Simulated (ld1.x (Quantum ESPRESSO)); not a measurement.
# A TM potential for Os, from input to tests

Task: generate the file, and judge it by its errors in other configurations, its logarithmic derivatives, its ghosts and its cutoff.

Program: ld1.x (Quantum ESPRESSO) 7.5. Reference atom: PBE, scalar-relativistic, spherical and spin-unpolarised. All values are calculated.

### 1 The atom and the settings

Typed settings, in words:

| Property | Result |
| --- | --- |
| element | osmium (Os, Z = 76) |
| type | norm-conserving Troullier–Martins (Kleinman–Bylander form) |
| frozen core | [Kr] 4d10 4f14 |
| valence charge | 16 |
| reference configuration | 5s2 5p6 5d6.5 6s1.5 6p0 |
| partial waves | 5s (bound): rc 1.65 bohr; 5p (bound): rc 1.20 bohr; 5d (bound): rc 1.40 bohr |
| occupied shells without a wave | 6s |
| local potential | the d channel |
| core correction | not asked for |

The nodes and maxima of the atom's own shells, from an earlier all-electron run, set the scale for the radii.

All-electron outer shells of the reference configuration (PBE, scalar-relativistic, ld1.x):

| shell | level (eV) | outermost node (bohr) | outermost maximum (bohr) |
| --- | --- | --- | --- |
| 4d | -271.59 | 0.21 | 0.44 |
| 5s | -90.33 | 0.51 | 0.91 |
| 4f | -50.71 | – | 0.40 |
| 5p | -49.70 | 0.55 | 1.03 |
| 6s | -5.78 | 1.21 | 2.51 |
| 5d | -5.45 | 0.60 | 1.36 |
| 6p | -1.12 | 1.44 | 3.65 |

### 2 Generating the potential

Contents of Os.in:

```
 &input
   title='Os', zed=76., rel=1, dft='PBE', iswitch=3,
   config='[Xe] 4f14 5d6.5 6s1.5 6p0',
   nld=3, rlderiv=1.80, eminld=-9.0, emaxld=5.0, deld=0.04
 /
 &inputp
   pseudotype=2, tm=.true., lloc=2,
   nlcc=.false.,
   file_pseudopw='Os.UPF', file_wfcaegen='ae.wfc', file_wfcncgen='nc.wfc', file_beta='beta', file_chi='chi'
 /
3
5S  1  0   2.00   0.00  1.65  1.65  0.0
5P  2  1   6.00   0.00  1.20  1.20  0.0
5D  3  2   6.50   0.00  1.40  1.40  0.0
 &test
   configts(1)='5s2 5p6 5d6.5 6s1.5 6p0'
 /
```

Started as:

```sh
$ ld1.x < Os.in > Os.out
```

Output in Os.out (without the banner and most projector matrices):

```text
     Program LD1 v.7.5
     --------------------------- All-electron run ----------------------------

     Os
     scalar relativistic calculation

     atomic number is 76.00
     dft =PBE   lsd =0 sic =0 latt =0  beta=0.20 tr2=1.0E-14
     Exchange-correlation= PBE
                           (   1   4   3   4   0   0   0)
     mesh =1275 r(mesh) =  98.91557 a.u. xmin = -7.00 dx = 0.01250
     1 Ry =  13.60569312 eV, c = 137.03599908

     n l     nl                  e(Ry)          e(Ha)          e(eV)
     1 0     1S 1( 2.00)     -5430.0559     -2715.0279    -73879.6741
     2 0     2S 1( 2.00)      -945.6043      -472.8022    -12865.6024
     2 1     2P 1( 6.00)      -823.2657      -411.6328    -11201.0999
     3 0     3S 1( 2.00)      -219.9852      -109.9926     -2993.0511
     3 1     3P 1( 6.00)      -184.0704       -92.0352     -2504.4054
     4 0     4S 1( 2.00)       -46.3520       -23.1760      -630.6514
     4 1     4P 1( 6.00)       -34.5748       -17.2874      -470.4143
     3 2     3D 1(10.00)      -143.9836       -71.9918     -1958.9969
     5 0     5S 1( 2.00)        -6.6390        -3.3195       -90.3276
     5 1     5P 1( 6.00)        -3.6527        -1.8263       -49.6974
     4 2     4D 1(10.00)       -19.9617        -9.9808      -271.5925
     4 3     4F 1(14.00)        -3.7274        -1.8637       -50.7134
     5 2     5D 1( 6.50)        -0.4006        -0.2003        -5.4502
     6 0     6S 1( 1.50)        -0.4246        -0.2123        -5.7776
     6 1     6P 1( 0.00)        -0.0825        -0.0413        -1.1227

     final scf error:  3.7E-15 reached in  30 iterations

     Etot =  -34507.712220 Ry,  -17253.856110 Ha, -469501.342849 eV

     Ekin =   38256.840933 Ry,   19128.420467 Ha,  520510.837590 eV
     Encl =  -85538.999784 Ry,  -42769.499892 Ha,-1163817.381110 eV
     Eh   =   13450.894578 Ry,    6725.447289 Ha,  183008.743865 eV
     Exc  =    -676.447948 Ry,    -338.223974 Ha,   -9203.543194 eV

     normalization and overlap integrals

     s(1S/1S) =  1.000000  <r> =   0.0177  <r2> =    0.0004  r(max) =   0.0110
     s(2S/2S) =  1.000000  <r> =   0.0749  <r2> =    0.0066  r(max) =   0.0636
     s(2P/2P) =  1.000000  <r> =   0.0673  <r2> =    0.0055  r(max) =   0.0520
     s(3S/3S) =  1.000000  <r> =   0.1939  <r2> =    0.0430  r(max) =   0.1794
     s(3P/3P) =  1.000000  <r> =   0.1945  <r2> =    0.0439  r(max) =   0.1772
     s(4S/4S) =  1.000000  <r> =   0.4318  <r2> =    0.2104  r(max) =   0.4042
     s(4P/4P) =  1.000000  <r> =   0.4594  <r2> =    0.2400  r(max) =   0.4250
     s(3D/3D) =  1.000000  <r> =   0.1762  <r2> =    0.0364  r(max) =   0.1450
     s(5S/5S) =  1.000000  <r> =   1.0067  <r2> =    1.1383  r(max) =   0.9110
     s(5P/5P) =  1.000000  <r> =   1.1721  <r2> =    1.5573  r(max) =   1.0323
     s(4D/4D) =  1.000000  <r> =   0.4890  <r2> =    0.2767  r(max) =   0.4357
     s(4F/4F) =  1.000000  <r> =   0.5567  <r2> =    0.3825  r(max) =   0.4042
     s(5D/5D) =  1.000000  <r> =   1.8562  <r2> =    4.2065  r(max) =   1.3590
     s(6S/6S) =  1.000000  <r> =   3.0320  <r2> =   10.5612  r(max) =   2.5075
     s(6P/6P) =  1.000000  <r> =   4.8775  <r2> =   28.3642  r(max) =   3.6483

     ------------------------ End of All-electron run ------------------------

     --------------------- Generating NC pseudopotential ---------------------

      Generating local pot.: lloc=2, matching radius rcloc =   1.4000

      Wfc   5S  rcut= 1.639  Using Troullier-Martins method

      Wfc   5P  rcut= 1.214  Using Troullier-Martins method

     ------------------- End of pseudopotential generation -------------------

     [... the all-electron block is printed once more ...]


     Computing logarithmic derivative in   1.80045

       Warning: n=3, l=1 expected 1 nodes, found 2
       Setting wfc to zero for this iteration
       (This warning will only be printed once per wavefunction)

     Computing logarithmic derivative in   1.80045
     Computing the partial wave expansion
     R is outside the sphere for l=    0 j= 0.00
     R is outside the sphere for l=    1 j= 0.00
       no projector for channel:   2

     ---------------------- Testing the pseudopotential ----------------------

     Os
     scalar relativistic calculation

     atomic number is 76.00   valence charge is 16.00
     dft =PBE   lsd =0 sic =0 latt =0  beta=0.20 tr2=1.0E-14
     mesh =1275 r(mesh) =  98.91557 xmin = -7.00 dx = 0.01250

     n l     nl             e AE (Ry)        e PS (Ry)    De AE-PS (Ry)
     1 0     5S   1( 2.00)       -6.63896       -6.63895       -0.00000
     2 1     5P   1( 6.00)       -3.65269       -3.65276        0.00006
     3 2     5D   1( 6.50)       -0.40058       -0.40057       -0.00001
     2 0     6S   1( 1.50)       -0.42465       -0.38012       -0.04452  !
     3 1     6P   1( 0.00)       -0.08252       -0.08252        0.00000

     eps = 8.2E-15  iter = 14

     Etot =  -34507.712220 Ry,  -17253.856110 Ha, -469501.342849 eV
     Etotps =  -181.806409 Ry,     -90.903204 Ha,   -2473.602206 eV

     Ekin =      55.382127 Ry,      27.691063 Ha,     753.512218 eV
     Encl =    -367.744359 Ry,    -183.872180 Ha,   -5003.416898 eV
     Ehrt =     148.977191 Ry,      74.488595 Ha,    2026.937937 eV
     Ecxc =     -18.385506 Ry,      -9.192753 Ha,    -250.147557 eV
     Epseu=      -0.035860 Ry,      -0.017930 Ha,      -0.487905 eV

     ---------------------- End of pseudopotential test ----------------------
```

Run time: 3.6 s. Hardware: 1 thread of Intel Xeon Platinum 8259CL at 2.50GHz, shared host. (Generation and the later configuration tests together.)

Partial waves on a coarse radial grid (AE all-electron, PS pseudo):

```
r (bohr)    5d AE   5d PS
   0.082   0.2096  0.0009
   0.165   0.1393  0.0072
   0.248  -0.1606  0.0238
   0.330  -0.3411  0.0539
   0.413  -0.3440  0.1002
   0.495  -0.2266  0.1617
   0.578  -0.0526  0.2380
   0.660   0.1295  0.3234
   0.742   0.2978  0.4138
   0.825   0.4432  0.5043
   0.908   0.5599  0.5879
   0.990   0.6480  0.6589
   1.072   0.7119  0.7151
   1.155   0.7552  0.7558
   1.238   0.7808  0.7808
   1.320   0.7922  0.7922
   1.402   0.7927  0.7927
   1.485   0.7847  0.7847
   1.568   0.7702  0.7702
   1.650   0.7513  0.7513
   1.733   0.7288  0.7288
   1.815   0.7043  0.7043
   1.898   0.6781  0.6781
   1.980   0.6514  0.6514
   2.062   0.6243  0.6243
   2.145   0.5970  0.5970
```

(Continued in part 2 of 2.)
